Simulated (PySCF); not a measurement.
**UMP2/ANO-RCC-MB (sfX2C) run of C2H2FGe (SMILES C#[C][GeH][F])**

What is the vertical ionisation energy of C2H2FGe at UMP2/ANO-RCC-MB (sfX2C)? Input form: a Python script.

The calculation is run with PySCF 2.14.0.

1 further run of the same task is left out (it didn't finish).

## (1) The structure to begin with

C2H2FGe: 6 atoms, total charge 0, spin state doublet. As SMILES, `C#[C][GeH][F]`. The shape is that of a PBE0-D4/def2-TZVP optimisation.

Bond lengths: C1–C2 1.208 Å, C2–Ge3 1.890 Å, Ge3–F4 1.742 Å, C1–H5 1.066 Å, Ge3–H6 1.546 Å. Angles: C1–C2–Ge3 172.4°, C2–Ge3–F4 106.6°, C2–C1–H5 178.7°, C2–Ge3–H6 112.0°, F4–Ge3–H6 106.4°.

## (2) A single-point energy at UMP2/ANO-RCC-MB (sfX2C)

Input file job.py:

```python
# C#[C][GeH][F]
from pyscf import gto, scf, mp

system = gto.Mole()
system.atom = '''
C     -0.259200     0.074500    -1.769000
C      0.006200     0.034600    -0.591400
Ge     0.661100    -0.021100     1.180400
F     -0.021800    -1.442400     1.919600
H     -0.516900     0.107000    -2.803300
H      0.172500     1.183400     2.017600
'''
system.basis = 'ano-rcc-mb'
system.verbose = 3
system.max_memory = 1860
system.spin = 1
system.build()

calc0 = scf.UHF(system)
calc0 = calc0.x2c()
calc0.conv_tol = 1e-10
calc0.kernel()
if not calc0.converged:
    calc0 = calc0.newton().run(calc0.mo_coeff, calc0.mo_occ)

pt = mp.MP2(calc0, frozen=12).run()
e_tot = pt.e_tot
print('E(%s) = %.9f' % ('MP2', e_tot))
```

Command:

```bash
$ OMP_NUM_THREADS=1 python job.py
```

Output:

```text
converged SCF energy = -2273.34331874003  <S^2> = 0.83847366  2S+1 = 2.0865988
E(UMP2) = -2273.50872694998  E_corr = -0.165408209953006
E(SCS-UMP2) = -2273.51082948124  E_corr = -0.167510741218228
E(MP2) = -2273.508726950
```

Run time: 6.6 s. Hardware: 1 thread of Intel Xeon Platinum 8488C (Sapphire Rapids), shared host; peak memory 0.16 GiB.

## (3) The singlet cation

Input file run.py:

```python
from pyscf import gto, scf, mp

molecule = gto.M(
    atom=[
    ('C', (-0.259200, 0.074500, -1.769000)),
    ('C', (0.006200, 0.034600, -0.591400)),
    ('Ge', (0.661100, -0.021100, 1.180400)),
    ('F', (-0.021800, -1.442400, 1.919600)),
    ('H', (-0.516900, 0.107000, -2.803300)),
    ('H', (0.172500, 1.183400, 2.017600)),
],
    basis='ano-rcc-mb',
    verbose=4,
    max_memory=1860,
    charge=1,
)

mf = scf.RHF(molecule)
mf = mf.x2c()
mf.conv_tol = 1e-10
mf.kernel()
if not mf.converged:
    mf = mf.newton().run(mf.mo_coeff, mf.mo_occ)

pt = mp.MP2(mf, frozen=12).run()
etot = pt.e_tot
print('E = %.10f Eh' % etot)
```

Command:

```bash
$ OMP_NUM_THREADS=1 python run.py
```

Output:

```text
PySCF version 2.14.0

[... 70 lines left out ...]
converged SCF energy = -2272.9780498117
[... 1 line left out ...]
******** <class 'pyscf.mp.mp2.RMP2'> ********
nocc = 15, nmo = 23
frozen orbitals 12
E(RMP2) = -2273.16862006714  E_corr = -0.190570255436051
E(SCS-RMP2) = -2273.1709576459  E_corr = -0.192907834192062
E_corr(same-spin) = -0.0412805449975383
E_corr(oppo-spin) = -0.149289710438513
E = -2273.1686200671 Eh
```

Run time: 5.7 s. Hardware: 1 thread of Intel Xeon Platinum 8488C (Sapphire Rapids), shared host; peak memory 0.16 GiB.

## (4) Results

Level: UMP2/ANO-RCC-MB (sfX2C), 12 core orbitals frozen.

| quantity | value |
| --- | --- |
| doublet C2H2FGe: total energy | -2273.50873 Eh |
| doublet C2H2FGe: dipole moment (Hartree–Fock density) | 2.52 D |
| doublet C2H2FGe: HOMO energy (Hartree–Fock orbitals) (highest over α and β) | -10.41 eV |
| doublet C2H2FGe: LUMO energy (Hartree–Fock orbitals) (lowest over α and β) | -0.37 eV |
| doublet C2H2FGe: correlation energy (12 core orbitals frozen) | -165.4 mEh |
| doublet C2H2FGe: ⟨S²⟩ of the reference determinant | 0.838 |
| singlet cation: total energy | -2273.16862 Eh |
| singlet cation: HOMO energy (Hartree–Fock orbitals) | -18.66 eV |
| singlet cation: LUMO energy (Hartree–Fock orbitals) | -9.40 eV |
| singlet cation: HOMO–LUMO gap (Hartree–Fock orbitals) | 9.26 eV |
| singlet cation: correlation energy (12 core orbitals frozen) | -190.6 mEh |
| vertical ionisation energy (to the singlet cation) | 9.255 eV |

**Reading.** The vertical ionisation energy comes to 9.25 eV (213 kcal/mol). Only the singlet of the ionised species was computed; a triplet could lie lower. In a minimal basis such a difference can be off by several eV, whatever the method. Mulliken charges (singlet cation) of the mean-field density run from -0.44 on F4 to +1.38 on Ge3; they depend strongly on the basis.
